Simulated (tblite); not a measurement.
# GFN2-xTB run of C2H6MgS (SMILES C[CH2][Mg][SH])

What is the electronic atomisation energy of C2H6MgS at GFN2-xTB? 

The results are computed with tblite 0.8.0.

14 further runs of the same task are left out: 14 set aside as unsound or not needed.

## (1) The molecule

The species is C2H6MgS (10 atoms), meant as a singlet with charge 0. As SMILES, `C[CH2][Mg][SH]`. Geometry: optimised at GFN2-xTB.

Bond lengths: C1–C2 1.521 Å, C2–Mg3 2.123 Å, Mg3–S4 2.352 Å, C1–H5 1.095 Å, C1–H6 1.094 Å, C1–H7 1.095 Å, C2–H8 1.093 Å, C2–H9 1.092 Å, S4–H10 1.330 Å. Some angles: C1–C2–Mg3 107.1°, C2–Mg3–S4 126.4°, C1–C2–H8 109.5°, C1–C2–H9 109.7°, Mg3–C2–H8 110.5°, Mg3–C2–H9 112.2°, C2–C1–H5 111.0°, C2–C1–H6 110.9°, C2–C1–H7 110.9°, Mg3–S4–H10 88.8°.

## (2) The harmonic vibrations at GFN2-xTB

Contents of input.xyz:

```xyz
10

C     -0.903555     0.473128     0.280537
C     -0.100559    -0.603526     0.994988
Mg     1.572379    -1.051747    -0.233434
S      2.269325     0.143451    -2.135944
H     -1.293977     0.103486    -0.672917
H     -1.757451     0.790337     0.885794
H     -0.287675     1.357732     0.088705
H      0.228288    -0.228798     1.967624
H     -0.730589    -1.478281     1.169204
H      1.003805     0.494228    -2.344558
```

Contents of job.py:

```python
import json
import numpy as np
from tblite.interface import Calculator
from tblite.interface import symbols_to_numbers
from ase.data import atomic_masses

symbols = list(map(str, np.loadtxt("input.xyz", skiprows=2, usecols=0, dtype=str, ndmin=1)))
numbers = np.array(symbols_to_numbers(symbols))
positions = np.loadtxt("input.xyz", skiprows=2, usecols=(1, 2, 3), ndmin=2) / 0.529177210903

tb = Calculator("GFN2-xTB", numbers, positions, charge=0, uhf=0)
tb.set("verbosity", 0)
tb.set("accuracy", 0.01)
wfn = tb.singlepoint()
h = 0.005  # bohr
n = positions.size
H, D = np.zeros((n, n)), np.zeros((n, 3))
for a in range(n):
    g, d = [], []
    for sign in (1, -1):
        x = positions.ravel().copy()
        x[a] += sign * h
        tb.update(x.reshape(-1, 3))
        y = tb.singlepoint()
        g.append(y.get('gradient').ravel())
        d.append(y.get('dipole'))
    H[a], D[a] = (g[0] - g[1]) / (2 * h), (d[0] - d[1]) / (2 * h)
mass = np.repeat(atomic_masses[numbers], 3)
H = (H + H.T) / 2 / np.sqrt(np.outer(mass, mass))
# project out translations and rotations
com = positions - atomic_masses[numbers] @ positions / atomic_masses[numbers].sum()
T = [np.tile(v, len(numbers)) for v in np.eye(3)] + [np.cross(com, v).ravel() for v in np.eye(3)]
U, sv, _ = np.linalg.svd((np.array(T) * np.sqrt(mass)).T)
Q = U[:, (sv > 1e-3 * sv.max()).sum():]
w, V = np.linalg.eigh(Q.T @ H @ Q)
freq = np.sign(w) * np.sqrt(np.abs(w)) * 5140.487
inten = (((Q @ V).T / np.sqrt(mass)) @ D) ** 2
inten = inten.sum(axis=1) * 974.88
print(f"E = {wfn.get('energy'):.8f} Eh, max gradient {np.abs(wfn.get('gradient')).max():.2e} Eh/bohr")
print("mode   frequency/cm^-1   IR/(km/mol)")
for i, (v, s) in enumerate(zip(freq, inten), 1):
    print(f"{i:4d} {v:14.2f} {s:14.3f}")
zpe = freq[freq > 0].sum() / 2 / 219474.63
print(f"imaginary modes: {(freq < -10).sum()}, zero-point energy {zpe:.6f} Eh = {zpe * 27.211386:.4f} eV")
out = {k: np.asarray(wfn.get(k)).tolist() for k in ("energy", "gradient", "charges", "dipole", "orbital-energies", "orbital-occupations")}
out.update(symbols=symbols, positions=(positions * 0.529177210903).tolist(), frequencies=freq.tolist(), intensities=inten.tolist(), zpe=zpe)
json.dump(out, open("results.json", "w"))
```

Started as:

```
python job.py
```

The program printed:

```text
E = -11.10684195 Eh, max gradient 2.49e-05 Eh/bohr
mode   frequency/cm^-1   IR/(km/mol)
   1          31.46         30.975
   2          54.09          7.380
   3          94.95         10.848
   4         186.50         22.691
   5         225.95         12.354
   6         305.07         28.191
   7         430.51         26.845
   8         456.63         94.324
   9         534.89         67.904
  10         916.28          0.929
  11         962.58          7.767
  12        1053.06          4.476
  13        1164.14         96.032
  14        1228.96          4.055
  15        1402.83          1.553
  16        1464.21          5.849
  17        1485.43          4.282
  18        1499.76          6.353
  19        2394.57        165.497
  20        2921.40          9.033
  21        2930.49         56.612
  22        2937.55         83.048
  23        2943.46         85.896
  24        2956.01         47.702
imaginary modes: 0, zero-point energy 0.069668 Eh = 1.8958 eV
```

Wall time 1.2 s (1 thread of Intel Xeon at 2.50GHz (Skylake/Cascade Lake), shared host).

## (3) The C atom: the energy at GFN2-xTB

Contents of molecule.xyz:

```xyz
1

C      0.000000     0.000000     0.000000
```

Contents of job.py:

```python
import json
import numpy as np
from ase.io import read
from tblite.ase import TBLite
from ase.units import Hartree
from ase.units import Debye

mol = read("molecule.xyz")
start = mol.get_positions()

mol.calc = TBLite(
    method="GFN2-xTB",
    multiplicity=3,
    accuracy=0.1,
    spin_polarization=1.0,
)
print(f"Potential energy: {mol.get_potential_energy() / Hartree:.6f} Eh")
print(f"Dipole: {np.linalg.norm(mol.get_dipole_moment()) / Debye:.4f} D")
for a, q in zip(mol, mol.get_charges()):
    print(f"{a.symbol}{a.index + 1} {q:+.4f}")
json.dump(dict(energy=mol.get_potential_energy(), forces=mol.get_forces().tolist(), dipole=mol.get_dipole_moment().tolist(), charges=mol.get_charges().tolist(),
               symbols=mol.get_chemical_symbols(), start=start.tolist(), final=mol.positions.tolist()), open("results.json", "w"))
```

Run the same way, it converges to -1.83865 Eh (log not shown).

## (4) The H atom: the energy at GFN2-xTB

Contents of job.py:

```python
"""GFN2-xTB single point"""
import json
import numpy as np
from tblite.interface import Calculator

symbols = ["H"]
numbers = np.array([1])
positions = np.array([  # bohr
    [0.000000, 0.000000, 0.000000],
])

calculator = Calculator("GFN2-xTB", numbers, positions, charge=0, uhf=1)
calculator.set("verbosity", 0)
calculator.set("accuracy", 0.1)
calculator.add("spin-polarization", 1.0)
res = calculator.singlepoint()

print(f"Total energy: {res.get('energy') * 27.211386:.8f} eV")
eps = np.atleast_2d(res.get("orbital-energies")) * 27.211386
occ = np.atleast_2d(res.get("orbital-occupations"))
filled = occ.sum(axis=0) if eps.shape[0] == 1 else occ[0]
homo = np.nonzero(filled > 0.5)[0].max()
print("  MO   occupation   energy/eV")
for i in range(max(0, homo - 4), min(eps.shape[1], homo + 5)):
    print(f"{i + 1:4d} {filled[i]:10.4f} {eps[0, i]:12.4f}")
mu = res.get("dipole") * 2.541746
print(f"Dipole moment: {np.linalg.norm(mu):.4f} D, components " + " ".join(f"{c:.4f}" for c in mu))
q = res.get("charges")
print("Charges:", " ".join(f"{s}{i + 1}={c:+.4f}" for i, (s, c) in enumerate(zip(symbols, q))))
out = {k: np.asarray(res.get(k)).tolist() for k in ("energy", "gradient", "charges", "dipole", "orbital-energies", "orbital-occupations")}
out.update(symbols=symbols, positions=(positions * 0.529177210903).tolist())
json.dump(out, open("results.json", "w"))
```

Run the same way, it converges to -0.42930 Eh (log not shown).

## (5) The Mg atom: the energy at GFN2-xTB

Contents of job.py:

```python
# GFN2-xTB single point
import json
import numpy as np
from tblite.interface import Calculator

symbols = ["Mg"]
numbers = np.array([12])
positions = np.array([
    [0.000000, 0.000000, 0.000000],
]) / 0.52917721  # angstrom to bohr

tb = Calculator("GFN2-xTB", numbers, positions, charge=0, uhf=0)
tb.set("verbosity", 0)
tb.set("accuracy", 0.1)
wfn = tb.singlepoint()

print(f"Energy: {wfn.get('energy') * 627.5095:.8f} kcal/mol")
eps = np.atleast_2d(wfn.get("orbital-energies")) * 27.211386
occ = np.atleast_2d(wfn.get("orbital-occupations"))
filled = occ.sum(axis=0) if eps.shape[0] == 1 else occ[0]
homo = np.nonzero(filled > 0.5)[0].max()
print("  MO   occupation   energy/eV")
for i in range(max(0, homo - 4), min(eps.shape[1], homo + 5)):
    print(f"{i + 1:4d} {filled[i]:10.4f} {eps[0, i]:12.4f}")
mu = wfn.get("dipole") * 2.541746
print(f"Dipole moment: {np.linalg.norm(mu):.4f} D, components " + " ".join(f"{c:.4f}" for c in mu))
q = wfn.get("charges")
print("Charges:", " ".join(f"{s}{i + 1}={c:+.4f}" for i, (s, c) in enumerate(zip(symbols, q))))
out = {k: np.asarray(wfn.get(k)).tolist() for k in ("energy", "gradient", "charges", "dipole", "orbital-energies", "orbital-occupations")}
out.update(symbols=symbols, positions=(positions * 0.529177210903).tolist())
json.dump(out, open("results.json", "w"))
```

Run the same way, it converges to -0.46597 Eh (log not shown).

## (6) The S atom: a single-point energy at GFN2-xTB

Contents of input.xyz:

```xyz
1

S      0.000000     0.000000     0.000000
```

Contents of calc.py:

```python
# GFN2-xTB single point with ASE
import json
import numpy as np
from ase.io import read
from tblite.ase import TBLite
from ase.units import kJ, mol as mol_
from ase.units import Debye

atoms = read("input.xyz")
start = atoms.get_positions()

atoms.calc = TBLite(
    method="GFN2-xTB",
    multiplicity=3,
    accuracy=0.1,
    spin_polarization=1.0,
)
print(f"Energy: {atoms.get_potential_energy() / (kJ / mol_):.6f} kJ/mol")
print(f"Dipole: {np.linalg.norm(atoms.get_dipole_moment()) / Debye:.4f} D")
for a, q in zip(atoms, atoms.get_charges()):
    print(f"{a.symbol}{a.index + 1} {q:+.4f}")
json.dump(dict(energy=atoms.get_potential_energy(), forces=atoms.get_forces().tolist(), dipole=atoms.get_dipole_moment().tolist(), charges=atoms.get_charges().tolist(),
               symbols=atoms.get_chemical_symbols(), start=start.tolist(), final=atoms.positions.tolist()), open("results.json", "w"))
```

Run the same way, it converges to -3.17746 Eh (log not shown).

## (7) Outcome

At GFN2-xTB:

| quantity | value |
| --- | --- |
| molecule: total energy | -11.10684 Eh |
| molecule: dipole moment | 4.16 D |
| molecule: HOMO energy | -9.47 eV |
| molecule: LUMO energy | -7.24 eV |
| molecule: HOMO–LUMO gap | 2.23 eV |
| molecule: largest force on an atom | 0.002 eV/Å |
| molecule: lowest harmonic wavenumber | 31 cm⁻¹ |
| molecule: highest harmonic wavenumber | 2956 cm⁻¹ |
| molecule: zero-point energy | 182.9 kJ/mol |
| C atom: total energy | -1.83865 Eh |
| C atom: dipole moment | 0.00 D |
| C atom: largest force on an atom | 0.000 eV/Å |
| H atom: total energy | -0.42930 Eh |
| H atom: dipole moment | 0.00 D |
| H atom: HOMO energy (as the program lists it) | -12.66 eV |
| H atom: largest force on an atom | 0.000 eV/Å |
| Mg atom: total energy | -0.46597 Eh |
| Mg atom: dipole moment | 0.00 D |
| Mg atom: HOMO energy | -6.34 eV |
| Mg atom: LUMO energy | -1.46 eV |
| Mg atom: HOMO–LUMO gap | 4.88 eV |
| Mg atom: largest force on an atom | 0.000 eV/Å |
| S atom: total energy | -3.17746 Eh |
| S atom: dipole moment | 0.00 D |
| S atom: largest force on an atom | 0.000 eV/Å |
| electronic atomisation energy | 32.935 eV |

What this shows: Taking the molecule apart into free atoms costs 32.94 eV (760 kcal/mol), before zero-point energy and without spin-orbit coupling. Tight-binding and semi-empirical models aren't fitted to free atoms, so this value can be far from the true one. All 24 modes (molecule) are real, so the shape is a minimum at this level. Mulliken charges (molecule) run from -0.51 on S4 to +0.44 on Mg3.
